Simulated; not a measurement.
# Ir: one candidate structure, part 3 of 3

Where does Ir go from the start given, O type (P6_3/mmc, No. 194)?

DFT PBE, scalar-relativistic, plane waves, PAW. Earlier steps stand in the parts before.

**5. The relaxation (candidate A)**

Contents of input.yaml:

```yaml
crystal:
  lattice:
    - [2.7195208456, 0.0, 0.0]
    - [-1.3597604228, 2.3551741384, 0.0]
    - [0.0, 0.0, 9.4519562462]
  atoms:
    - { symbol: Ir, position: [0.3333333333, 0.6666666667, 0.1165085962] }
    - { symbol: Ir, position: [0.6666666667, 0.3333333333, 0.6165085962] }
    - { symbol: Ir, position: [0.3333333333, 0.6666666667, 0.3834914038] }
    - { symbol: Ir, position: [0.6666666667, 0.3333333333, 0.8834914038] }
basis:
  ecutwfc: 420
kpoints:
  mp_grid: { grid: [21, 21, 6] }
hamiltonian:
  xc: pbe
scf:
  occupations: { method: gaussian, width: 0.1 }
output:
  forces: true
  stress: true
  eigenvalues: true
relax:
  adjacent_minimum: "off"
  f_tol: 0.01
  max_steps: 80
  cell: { stress_tol: 0.05 }
```

Standard output:

```text
Warning: RAYON_NUM_THREADS=1 ignored (pool sized by the plan → 1); use --threads N
Engine: dft, x86_64-unknown-linux-gnu
Pseudopotentials: kind: paw
Pseudopotential: Ir, paw, valence charge 17, recommended cutoff 420 eV (normal), Ir.paw
Functional definition: PBE
  parameter kappa = 0.804
  parameter beta = 0.06672455060314922
  exchange = pbe_x(kappa = kappa, mu = beta*pi^2/3)
  correlation = pbe_c(beta = beta)
Crystal: 4 atoms, lattice volume = 60.539 Å³
Basis set: ecut = 420 eV, 1201 PW (Γ), exchange–correlation on 40×40×128 points (8 copies of the dense FFT grid, shifted against one another)
Bands: 41, of which v1, the nominal top of the filled ones, is band 34 counted from 1 (33 counted from 0)
Symmetry: 24 space group operations
Space group: P63/mmc (ITA 194), of the structure as read, at distance tolerance 3.9e-5 Å
k-points: 192 of 2646
Non-local potential: Ir, projectors of the file, l = 0: 3, l = 1: 2, l = 2: 2, l = 3: 1
PAW form: soft (Blöchl's): semilocal exchange-correlation on the pseudo side does not see the compensation charge
PAW one-centre angular grid: Ir, 590 points (default); XC on 64 Gauss nodes
Initial density: superposition of atomic densities (neutral atoms: chi_scale 0, normalization atom), corrected by the library's trained network
Initial wavefunctions: pseudopotential atomic-orbital guess
Functional: x = pbe(κ = 0.804, μ = 0.2195149727645171), c = pbe(β = 0.06672455060314922)
SCF iter   1: F=—  HF=-47740.595851 eV  |F-HF|=—  |Δ(HF+E_count)|=         —  Δρ=8.98e-3  dr2=1.78e-2  ethr=1.77e-3  ⟨swp⟩=5.7  Hψ=26935  notcnv=0  defer=12
preconditioner: auto → Kerker (q_TF=auto, 2.782 Å⁻¹)  [metal: Δε(μ)=0.016 eV  Ē_g=6.731 eV  σ=0.100 eV  W_gap=0.09  n_scr=26 (ndim 8)  ℏωp=28.6 eV  f_vac=0.000  D(μ)=3.36/eV (n_scr^D=38)]
SCF iter   2: F=—  HF=-47740.600120 eV  |F-HF|=—  |Δ(HF+E_count)|=   4.27e-3  Δρ=5.22e-3  dr2=5.96e-3  ethr=2.62e-5  ⟨swp⟩=1.8  Hψ=10923  notcnv=0  defer=14
SCF iter   3: F=—  HF=-47740.602040 eV  |F-HF|=—  |Δ(HF+E_count)|=   1.92e-3  Δρ=4.39e-4  dr2=6.72e-5  ethr=8.77e-6  ⟨swp⟩=2.0  Hψ=11079  notcnv=0  defer=14
SCF iter   4: F=—  HF=-47740.602098 eV  |F-HF|=—  |Δ(HF+E_count)|=   5.80e-5  Δρ=8.05e-5  dr2=4.51e-6  ethr=9.88e-8  ⟨swp⟩=2.0  Hψ=11158  notcnv=0  defer=14
SCF iter   5: F=—  HF=-47740.602098 eV  |F-HF|=—  |Δ(HF+E_count)|=   2.25e-7  Δρ=2.95e-5  dr2=5.75e-7  ethr=6.64e-9  ⟨swp⟩=2.0  Hψ=10680  notcnv=0  defer=14
SCF iter   6: F=-47740.602098 eV  HF=-47740.602098 eV  |F-HF|=2.32e-8  |Δ(HF+E_count)|=   3.78e-8  Δρ=7.88e-6  dr2=4.70e-8  ethr=1.47e-10  ⟨swp⟩=6.6  Hψ=27883  notcnv=0
SCF 1 converged in 6 iterations: F = -47740.602098 eV  dr2 = 4.70e-8
relax step   1: F+E_penalty+E_count = -47740.60209816 eV  Δ(F+E_penalty+E_count) = +0.000e0 eV  max|allowed force component| = 8.459e-2 eV/Å  Δτ_max = 0.0000 Å  P = -0.322 GPa  Ω = 60.539 Å³  (6 SCF iters, dr2 threshold 1.00e-7 eV, accepted)
Crystal: 4 atoms, lattice volume = 60.322 Å³
Initial density: handed on by an earlier stage of this run
Initial wavefunctions: those handed on with the density
iter 1 solved again at ethr=1.01e-6 eV; its pass at ethr=3.10e-3 eV (dr2=6.88e-4 eV) is discarded
SCF iter   1: F=—  HF=-47740.602783 eV  |F-HF|=—  |Δ(HF+E_count)|=         —  Δρ=1.17e-3  dr2=7.24e-4  ethr=1.01e-6  ⟨swp⟩=2.7  Hψ=32104  notcnv=0
preconditioner: auto → Kerker (q_TF=auto, 2.783 Å⁻¹)  [metal: Δε(μ)=0.010 eV  Ē_g=6.750 eV  σ=0.100 eV  W_gap=0.06  n_scr=26 (ndim 8)  ℏωp=28.7 eV  f_vac=0.000  D(μ)=3.38/eV (n_scr^D=38)]
SCF iter   2: F=—  HF=-47740.602689 eV  |F-HF|=—  |Δ(HF+E_count)|=   9.38e-5  Δρ=6.49e-4  dr2=2.68e-4  ethr=1.01e-6  ⟨swp⟩=1.0  Hψ=7872  notcnv=0
SCF iter   3: F=—  HF=-47740.602657 eV  |F-HF|=—  |Δ(HF+E_count)|=   3.14e-5  Δρ=8.58e-5  dr2=1.07e-5  ethr=3.94e-7  ⟨swp⟩=2.0  Hψ=11054  notcnv=0
SCF iter   4: F=—  HF=-47740.602655 eV  |F-HF|=—  |Δ(HF+E_count)|=   2.69e-6  Δρ=3.69e-5  dr2=9.07e-7  ethr=1.57e-8  ⟨swp⟩=2.0  Hψ=11234  notcnv=0
iter 5 did not close the SCF: its close was put off for the readings that it lacked (scf_convergence_deferred on its scf_iter line)
SCF iter   5: F=-47740.602655 eV  HF=-47740.602655 eV  |F-HF|=1.73e-9  |Δ(HF+E_count)|=   1.68e-7  Δρ=8.16e-6  dr2=2.39e-8  ethr=1.33e-9  ⟨swp⟩=2.0  Hψ=11291  notcnv=0
SCF iter   6: F=-47740.602655 eV  HF=-47740.602655 eV  |F-HF|=3.03e-9  |Δ(HF+E_count)|=  7.28e-10  Δρ=2.02e-6  dr2=5.04e-9  ethr=3.52e-11  ⟨swp⟩=1.3  Hψ=21568  notcnv=0
SCF 2 converged in 6 iterations: F = -47740.602655 eV  dr2 = 5.04e-9
relax step   2: F+E_penalty+E_count = -47740.60265451 eV  Δ(F+E_penalty+E_count) = -5.563e-4 eV  max|allowed force component| = 3.034e-2 eV/Å  Δτ_max = 0.0052 Å  P = +0.672 GPa  Ω = 60.322 Å³  energy of the carried Pulay correction = +1.084e-4 eV  (6 SCF iters, dr2 threshold 4.00e-7 eV, accepted)
Crystal: 4 atoms, lattice volume = 60.477 Å³
iter 1 solved again at ethr=8.09e-8 eV; its pass at ethr=3.10e-3 eV (dr2=5.50e-5 eV) is discarded
SCF iter   1: F=—  HF=-47740.603061 eV  |F-HF|=—  |Δ(HF+E_count)|=         —  Δρ=3.61e-4  dr2=5.80e-5  ethr=8.09e-8  ⟨swp⟩=3.0  Hψ=34197  notcnv=0
preconditioner: auto → Kerker (q_TF=auto, 2.782 Å⁻¹)  [metal: Δε(μ)=0.001 eV  Ē_g=6.731 eV  σ=0.100 eV  W_gap=0.01  n_scr=26 (ndim 8)  ℏωp=28.6 eV  f_vac=0.000  D(μ)=3.38/eV (n_scr^D=38)]
SCF iter   2: F=—  HF=-47740.603092 eV  |F-HF|=—  |Δ(HF+E_count)|=   3.05e-5  Δρ=2.04e-4  dr2=2.24e-5  ethr=8.09e-8  ⟨swp⟩=1.0  Hψ=7872  notcnv=0
SCF iter   3: F=—  HF=-47740.603087 eV  |F-HF|=—  |Δ(HF+E_count)|=   4.82e-6  Δρ=2.40e-5  dr2=4.77e-7  ethr=3.29e-8  ⟨swp⟩=2.0  Hψ=11119  notcnv=0
iter 4 did not close the SCF: its close was put off for the readings that it lacked (scf_convergence_deferred on its scf_iter line)
SCF iter   4: F=-47740.603087 eV  HF=-47740.603087 eV  |F-HF|=1.32e-9  |Δ(HF+E_count)|=   1.08e-7  Δρ=5.77e-6  dr2=1.09e-8  ethr=7.01e-10  ⟨swp⟩=2.0  Hψ=11219  notcnv=0
iter 5 did not close the SCF: its close was put off for the readings that it lacked (scf_convergence_deferred on its scf_iter line)
SCF iter   5: F=-47740.603087 eV  HF=-47740.603087 eV  |F-HF|=5.46e-10  |Δ(HF+E_count)|=  1.67e-10  Δρ=1.31e-6  dr2=1.39e-9  ethr=1.61e-11  ⟨swp⟩=2.5  Hψ=13199  notcnv=0
SCF iter   6: F=-47740.603087 eV  HF=-47740.603087 eV  |F-HF|=6.55e-11  |Δ(HF+E_count)|=  1.09e-10  Δρ=2.94e-7  dr2=9.96e-11  ethr=2.04e-12  ⟨swp⟩=1.0  Hψ=19427  notcnv=0
SCF 3 converged in 6 iterations: F = -47740.603087 eV  dr2 = 9.96e-11
relax step   3: F+E_penalty+E_count = -47740.60308670 eV  Δ(F+E_penalty+E_count) = -4.322e-4 eV  max|allowed force component| = 3.798e-3 eV/Å  Δτ_max = 0.0015 Å  P = -0.110 GPa  Ω = 60.477 Å³  energy of the carried Pulay correction = +3.125e-5 eV  (6 SCF iters, dr2 threshold 4.00e-7 eV, accepted)
Crystal: 4 atoms, lattice volume = 60.456 Å³
iter 1 solved again at ethr=1.64e-9 eV; its pass at ethr=3.10e-3 eV (dr2=1.12e-6 eV) is discarded
SCF iter   1: F=—  HF=-47740.603069 eV  |F-HF|=—  |Δ(HF+E_count)|=         —  Δρ=4.84e-5  dr2=1.34e-6  ethr=1.64e-9  ⟨swp⟩=2.6  Hψ=32222  notcnv=0
preconditioner: auto → Kerker (q_TF=auto, 2.782 Å⁻¹)  [metal: Δε(μ)=0.007 eV  Ē_g=6.736 eV  σ=0.100 eV  W_gap=0.04  n_scr=26 (ndim 8)  ℏωp=28.7 eV  f_vac=0.000  D(μ)=3.38/eV (n_scr^D=38)]
SCF iter   2: F=—  HF=-47740.603106 eV  |F-HF|=—  |Δ(HF+E_count)|=   3.70e-5  Δρ=2.69e-5  dr2=5.00e-7  ethr=1.64e-9  ⟨swp⟩=1.0  Hψ=7874  notcnv=0
iter 3 did not close the SCF: its close was put off for the readings that it lacked (scf_convergence_deferred on its scf_iter line)
SCF iter   3: F=-47740.603106 eV  HF=-47740.603106 eV  |F-HF|=1.24e-8  |Δ(HF+E_count)|=   1.20e-7  Δρ=3.57e-6  dr2=1.66e-8  ethr=7.36e-10  ⟨swp⟩=2.0  Hψ=11112  notcnv=0
iter 4 did not close the SCF: its close was put off for the readings that it lacked (scf_convergence_deferred on its scf_iter line)
SCF iter   4: F=-47740.603106 eV  HF=-47740.603106 eV  |F-HF|=1.24e-10  |Δ(HF+E_count)|=   4.25e-9  Δρ=1.12e-6  dr2=4.51e-10  ethr=2.44e-11  ⟨swp⟩=2.0  Hψ=11145  notcnv=0
iter 5 did not close the SCF: its close was put off for the readings that it lacked (scf_convergence_deferred on its scf_iter line)
SCF iter   5: F=-47740.603106 eV  HF=-47740.603106 eV  |F-HF|=2.91e-11  |Δ(HF+E_count)|=  3.64e-11  Δρ=2.36e-7  dr2=3.87e-11  ethr=1.00e-12  ⟨swp⟩=2.0  Hψ=10336  notcnv=0
SCF iter   6: F=-47740.603106 eV  HF=-47740.603106 eV  |F-HF|=2.18e-11  |Δ(HF+E_count)|=  1.46e-11  Δρ=3.71e-8  dr2=5.52e-13  ethr=1.00e-12  ⟨swp⟩=1.0  Hψ=16512  notcnv=0
SCF 4 converged in 6 iterations: F = -47740.603106 eV  dr2 = 5.52e-13
relax step   4: F+E_penalty+E_count = -47740.60310594 eV  Δ(F+E_penalty+E_count) = -1.924e-5 eV  max|allowed force component| = 1.163e-3 eV/Å  Δτ_max = 0.0002 Å  P = +0.008 GPa  Ω = 60.456 Å³  energy of the carried Pulay correction = +4.177e-5 eV  (6 SCF iters, dr2 threshold 5.42e-8 eV, accepted)
Initial wavefunctions: pseudopotential atomic-orbital guess (no wavefunctions were taken with the density)
iter 1 solved again at ethr=5.02e-8 eV; its pass at ethr=3.10e-3 eV (dr2=3.41e-5 eV) is discarded
SCF iter   1: F=—  HF=-47740.603026 eV  |F-HF|=—  |Δ(HF+E_count)|=         —  Δρ=7.37e-6  dr2=5.16e-9  ethr=5.02e-8  ⟨swp⟩=3.4  Hψ=45446  notcnv=0
eigensolver tolerance schedule: the retry pair's looser diagonalisation over-reported the residual by 6605.83 of it (diagonalisation noise at 0.12 of the residual, at the tolerance the schedule requests for it); recorded, not acted on — ethr = c·dr2/N_el stays at c = 1.0e-1
SCF iter   2: F=—  HF=-47740.603062 eV  |F-HF|=—  |Δ(HF+E_count)|=   3.58e-5  Δρ=3.75e-6  dr2=1.33e-9  ethr=7.60e-12  ⟨swp⟩=3.0  Hψ=17030  notcnv=0
SCF iter   3: F=—  HF=-47740.603062 eV  |F-HF|=—  |Δ(HF+E_count)|=  3.71e-10  Δρ=5.06e-7  dr2=5.47e-11  ethr=1.96e-12  ⟨swp⟩=2.0  Hψ=14305  notcnv=0
iter 4 did not close the SCF: its close was put off for the readings that it lacked (scf_convergence_deferred on its scf_iter line)
SCF iter   4: F=-47740.603062 eV  HF=-47740.603062 eV  |F-HF|=0.00e0  |Δ(HF+E_count)|=  2.91e-11  Δρ=2.05e-7  dr2=9.86e-12  ethr=1.00e-12  ⟨swp⟩=1.0  Hψ=7872  notcnv=0
iter 5 did not close the SCF: its close was put off for the readings that it lacked (scf_convergence_deferred on its scf_iter line)
SCF iter   5: F=-47740.603062 eV  HF=-47740.603062 eV  |F-HF|=1.46e-11  |Δ(HF+E_count)|=  1.46e-11  Δρ=1.12e-8  dr2=3.50e-14  ethr=1.00e-12  ⟨swp⟩=1.0  Hψ=7872  notcnv=0
iter 6 did not close the SCF: its close was put off for the readings that it lacked (scf_convergence_deferred on its scf_iter line)
SCF iter   6: F=-47740.603062 eV  HF=-47740.603062 eV  |F-HF|=0.00e0  |Δ(HF+E_count)|=  7.28e-12  Δρ=1.81e-9  dr2=1.63e-15  ethr=1.00e-12  ⟨swp⟩=1.0  Hψ=7872  notcnv=0
iter 7 did not close the SCF: its close was put off for the readings that it lacked (scf_convergence_deferred on its scf_iter line)
SCF iter   7: F=-47740.603062 eV  HF=-47740.603062 eV  |F-HF|=7.28e-12  |Δ(HF+E_count)|=    0.00e0  Δρ=6.90e-10  dr2=3.54e-16  ethr=1.00e-12  ⟨swp⟩=1.0  Hψ=7872  notcnv=0
SCF iter   8: F=-47740.603062 eV  HF=-47740.603062 eV  |F-HF|=7.28e-12  |Δ(HF+E_count)|=    0.00e0  Δρ=3.63e-10  dr2=5.98e-17  ethr=1.00e-12  ⟨swp⟩=1.0  Hψ=16512  notcnv=0
SCF 5 converged in 8 iterations: F = -47740.603062 eV  dr2 = 5.98e-17
relax step   5: F+E_penalty+E_count = -47740.60306198 eV  Δ(F+E_penalty+E_count) = +4.396e-5 eV  max|allowed force component| = 1.164e-3 eV/Å  Δτ_max = 0.0000 Å  P = +0.009 GPa  Ω = 60.456 Å³  stress off target by 1.31e-2 GPa  SCF on the basis re-selected at this cell (its energy is not comparable with the rows above)  (8 SCF iters)
basis re-selected at this cell: Δ(F+E_penalty+E_count) = +4.396e-5 eV, ΔP = +0.001 GPa vs the last step (what re-selecting the basis moved, of the pressure what is left beyond the Pulay correction that the steps carried, after the strain that the cell walked since its last selection, with what the two solves' SCF thresholds leave and, on support functions, any second-order correction that the steps lacked; it is no measure of the basis error at this ecutwfc). This SCF's stress stands 1.31e-2 GPa from its target on what of the cell is left free (relax.cell.stress_tol is 5.00e-2 GPa) and its largest allowed force component is 1.16e-3 eV/Å (relax.f_tol is 1.00e-2 eV/Å): within both
SCF converged after 8 iterations
Free energy (F): -47740.603062 eV
Harris-Foulkes:  -47740.603062 eV  (|F-HF|=7.28e-12)
Internal energy: -47740.586181 eV  (E = F + TS)
E sigma→0 (E₀):  -47740.594621 eV
Entropy (-TS):   -0.016881 eV (-4.220 meV/atom)
Fermi energy:    23.585102 eV
--- Per-component energies (eV) ---
  E_band       = -456.485813
  E_kinetic    = 2487.832324
  E_local      = -4710.599987  (includes V_loc(G=0)·N_el)
  E_nonlocal   = 291.414577
  E_hartree    = 1800.269373
  E_xc         = -1070.223476
  E_vxc        = -1198.169994  (∫ρ·V_xc dr)
  E_paw        = -36893.542725  (= ΣΔE_a)
  E_vpaw       = -927.501704  (= ΣTr[D̂ρ^β])
  E_aug_tail   = 0.000225  (compensation charges beyond the density's cutoff)
  E_ewald      = -9645.736492
  E_smearing   = -0.016881  (= −TS)
  E_closure    = 0.000000  (closes the sum)
  Σ components = -47740.603062   (vs F -47740.603062, Δ=0.00e0)
--- Forces (eV/Å), atoms counted from 1 ---
  atom   1  Ir    -0.00000000     0.00000000     0.00116448
  atom   2  Ir     0.00000000    -0.00000000     0.00116448
  atom   3  Ir     0.00000000     0.00000000    -0.00116448
  atom   4  Ir     0.00000000    -0.00000000    -0.00116448
  max |Σ_I F_I| component: 6.48e-17 eV/Å
--- Stress (GPa, compression-positive) ---
        0.006958      -0.000000       0.000000
        0.000000       0.006958       0.000000
        0.000000       0.000000       0.013105
  P = ⅓ Tr σ = 0.0090 GPa (0.090 kbar)
--- Band table (eV; the first three rows and the last of 192) ---
  k-point 0: bands = ["-68.9815", "-68.9520", "-68.9479", "-68.9182", "-26.2696", "-25.8770", "-25.8452", "-25.5611", "-25.5611", "-25.5234", "-25.5234", "-25.5042", "-25.5042", "-25.4662", "-25.4662", "-25.4358", "13.3009", "14.8500", "15.3514", "16.4035", "18.4861", "18.5203", "20.1436", "20.1436", "20.3165", "20.3165", "20.4665", "20.4665", "20.7092", "20.7092", "20.7415", "22.0481", "22.0481", "22.7538", "23.1150", "23.1150", "23.2776", "23.2776", "24.6710", "24.6710", "29.7978"]
  k-point 1: bands = ["-68.9804", "-68.9584", "-68.9415", "-68.9193", "-26.2559", "-25.9695", "-25.7516", "-25.5595", "-25.5595", "-25.5292", "-25.5292", "-25.4984", "-25.4984", "-25.4678", "-25.4678", "-25.4506", "13.3650", "14.6109", "15.5370", "16.3532", "18.5261", "18.5730", "20.1568", "20.1568", "20.3160", "20.3160", "20.4665", "20.4665", "20.6869", "20.6869", "20.8104", "22.0904", "22.0904", "22.5510", "22.8810", "22.8810", "23.5368", "23.5368", "24.6109", "24.6109", "30.0852"]
  k-point 2: bands = ["-68.9773", "-68.9658", "-68.9340", "-68.9225", "-26.2158", "-26.0678", "-25.6502", "-25.5550", "-25.5550", "-25.5389", "-25.5389", "-25.4937", "-25.4886", "-25.4886", "-25.4723", "-25.4723", "13.5523", "14.2185", "15.7997", "16.2187", "18.6155", "18.6638", "20.1939", "20.1939", "20.2948", "20.2948", "20.4909", "20.4909", "20.6279", "20.6279", "21.0509", "22.0566", "22.2095", "22.2095", "22.6163", "22.6163", "23.8682", "23.8682", "24.4394", "24.4394", "30.8407"]
  k-point 191: bands = ["-68.9155", "-68.9155", "-68.8866", "-68.8866", "-26.0601", "-26.0601", "-25.9937", "-25.9937", "-25.9863", "-25.9863", "-25.8668", "-25.8668", "-25.8235", "-25.8235", "-25.5279", "-25.5279", "17.9558", "17.9558", "17.9881", "17.9881", "18.5010", "18.5010", "19.2830", "19.2830", "19.3086", "19.3086", "21.1864", "21.1864", "21.3230", "21.3230", "22.2203", "22.2203", "22.7213", "22.7213", "24.7682", "24.7682", "28.7335", "28.7335", "29.6196", "29.6196", "31.3491"]
--- Relaxed structure (4 steps of the walk, 4 accepted, 1 SCFs on fresh bases) ---
  F+E_penalty+E_count = -47740.60306198 eV   max|allowed force component| = 1.164e-3 eV/Å   (the final SCF, on the basis selected at the relaxed cell)
  cell:  # Å, volume = 60.4555 Å³
    - [2.7159260054700756, 0.0, 0.0]
    - [-1.3579630027350378, 2.35206091553588, 0.0]
    - [0.0, 0.0, 9.463885221513742]
  atoms:
    - { symbol: Ir, position: [0.3333333333333333, 0.6666666666666666, 0.11688441953791896] }
    - { symbol: Ir, position: [0.6666666666666666, 0.3333333333333333, 0.616884419537919] }
    - { symbol: Ir, position: [0.3333333333333333, 0.6666666666666666, 0.383115580462081] }
    - { symbol: Ir, position: [0.6666666666666666, 0.3333333333333333, 0.8831155804620807] }
```

It took 2 min on 1 thread of an x86-64 CPU, shared host; peak memory 0.65 GiB.

Relaxation path:

```csv
step,energy from step 1 (eV/cell),largest force component (eV/Å),pressure (GPa),volume (Å³)
1,0.0000,0.0846,-0.32,60.54
2,-0.0006,0.0303,0.67,60.32
3,-0.0010,0.0038,-0.11,60.48
4,-0.0010,0.0012,0.01,60.46
5,-0.0010,0.0012,0.01,60.46
```

Step 1 is the start. Step 5 repeats the geometry before it on a plane-wave basis chosen anew for that cell, so its energy need not be comparable with the rows above.

|  | before | after | change |
| --- | --- | --- | --- |
| a (Å) | 2.720 | 2.716 | -0.1 % |
| b (Å) | 2.720 | 2.716 | -0.1 % |
| c (Å) | 9.452 | 9.464 | +0.1 % |
| volume (Å³/atom) | 15.13 | 15.11 | -0.1 % |
| shortest distance (Å) | 2.524 | 2.520 | -0.2 % |
| space group (0.01 Å) | P6_3/mmc | P6_3/mmc | same |

Forces and stress were held to the start's 24 operations: a distortion of lower symmetry was not tested.

**6. Results**

What follows sums up all 3 parts.

Rows marked E are candidates relaxed earlier by the same steps.

```
candidate                       start  space group at the end  atoms  volume (Å³/atom)  energy above the lowest (meV/atom)  gap on the mesh (eV)
        A  O type (P6_3/mmc, No. 194)                P6_3/mmc      4             15.11                                 0.0                  0.00
       E1   Se type (P3_221, No. 154)                   Pm-3m      1             16.98                               838.6                  0.00
```

The lowest is A, in P6_3/mmc; E1 follows 839 meV/atom higher. The ranking holds among these candidates alone. The runs treat Ir without spin-orbit coupling. Where forces pass 15 eV/Å atoms stand far too close, the PAW spheres overlap strongly and those numbers are rough.
